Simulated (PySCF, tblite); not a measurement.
**C4H7BBrP: geometry, infrared bands and NMR shifts**

Aim: predict the infrared bands and NMR shifts of C4H7BBrP (`C#C/C(Br)=C/[BH2-][PH3+]`).

Programs: tblite 0.8.0 and PySCF 2.14.0, with density-fitted response routines of our own. Each step states its level of theory. These are calculated values for one molecule in the gas phase, unless marked as measured. Atoms count from 0, in the outputs and in this text.

### Step 1. Starting geometry

14 atoms, charge 0, multiplicity 1; geometry from: force field or distance geometry start.

Bonds of the start (Å): C0–C1 1.22, C1–C2 1.43, C2–Br3 1.92, C2–C4 1.34, C4–B5 1.59, B5–P6 1.91, C0–H7 1.07, C4–H8 1.07, B5–H9 1.19, B5–H10 1.18, P6–H11 1.39, P6–H12 1.41, P6–H13 1.40.

### Step 2. Geometry optimisation with GFN2-xTB

Job settings and geometry (Å):

```
{"job": {"kind": "relax", "xc": "GFN2-xTB", "basis": "xTB"}, "charge": 0, "multiplicity": 1}
C      3.600400     0.446800     0.534900
C      2.448500     0.109300     0.311900
C      1.110600    -0.331700     0.066900
Br     0.559000    -0.916300    -1.681000
C      0.229100    -0.307300     1.069800
B     -1.240800    -0.790100     0.724000
P     -2.083100     0.667900    -0.169100
H      4.611000     0.742000     0.728000
H      0.505300     0.020400     2.052800
H     -1.825400    -0.942700     1.744200
H     -1.252200    -1.788900     0.098400
H     -2.800100     0.170000    -1.253300
H     -1.025500     1.455100    -0.672500
H     -2.837500     1.465200     0.703000
```

Command:

```console
OMP_NUM_THREADS=1 python probes_run.py task.json out
```

One launch serves the whole session: the jobs run in the order shown.

**Question.** This job is followed by: GFN2-xTB harmonic vibrations, gas phase; GIAO PBE0/pcSseg-1 NMR shielding, non-relativistic, gas phase. What will the session give for the following? strongest single infrared mode (GFN2-xTB); zero-point energy (GFN2-xTB); ¹³C shifts against TMS (PBE0/pcSseg-1); ¹H shifts against TMS (PBE0/pcSseg-1, means over atoms taken as alike); ⁷⁹Br shifts against HBr (PBE0/pcSseg-1); ¹¹B shifts against BF3·OEt2 (PBE0/pcSseg-1); ³¹P shifts against H3PO4 (PBE0/pcSseg-1); surface potential, least and greatest.

**Answer**, as computed:

```
                                                              quantity                         value
                             strongest single infrared mode (GFN2-xTB)         1014 cm⁻¹, 312 km/mol
                                          zero-point energy (GFN2-xTB)                 55.8 kcal/mol
                                ¹³C shifts against TMS (PBE0/pcSseg-1)  164.0, 125.7, 87.0, 86.3 ppm
¹H shifts against TMS (PBE0/pcSseg-1, means over atoms taken as alike)    7.39, 4.33, 2.87, 2.42 ppm
                               ⁷⁹Br shifts against HBr (PBE0/pcSseg-1)                       656 ppm
                           ¹¹B shifts against BF3·OEt2 (PBE0/pcSseg-1)                     -36.3 ppm
                              ³¹P shifts against H3PO4 (PBE0/pcSseg-1)                    -169.8 ppm
                                 surface potential, least and greatest            -0.87 V and 1.44 V
```

Over 130 steps the energy fell by 0.922 eV; of the close pairs, P6–H12 changed most, 1.411 to 1.381 Å. All 36 modes are real, so the xTB geometry is a minimum. The strongest single mode, at 1014 cm⁻¹, has its largest shares on B5, H12, H11 and H10 (the list is cut at 4 atoms). GFN2-xTB is a fitted tight-binding method: band positions and strengths are rough. Its intensities can rank the bands wrongly. C2 stands next to heavy halogen, whose spin-orbit shielding this run leaves out, so the computed shift lies too far downfield, most of all for carbon beside Br or I. The most deshielded hydrogen is H8 (hydrogen on an alkene CH), at 7.39 ppm: attached to an sp2 carbon and in the plane of the double bond. At PBE0/pcSseg-1: Shielding is most anisotropic at Br3 (span 1152 ppm, paramagnetic term -1160 ppm). By nearest atom (PBE0/pcSseg-1), the HOMO sits on C0, C2, C4 about 21 % each; Br3 13 % and the LUMO on C4 31 %; C0, C2 about 18 % each. Spin-orbit coupling is left out, which matters for shieldings and couplings at and beside the heavy atoms.

Wall times with 14 atoms in the input: PBE0/pcSseg-1 NMR shielding in PySCF, 69 s, on one thread of Arm Neoverse N1. The hosts were shared with other jobs.
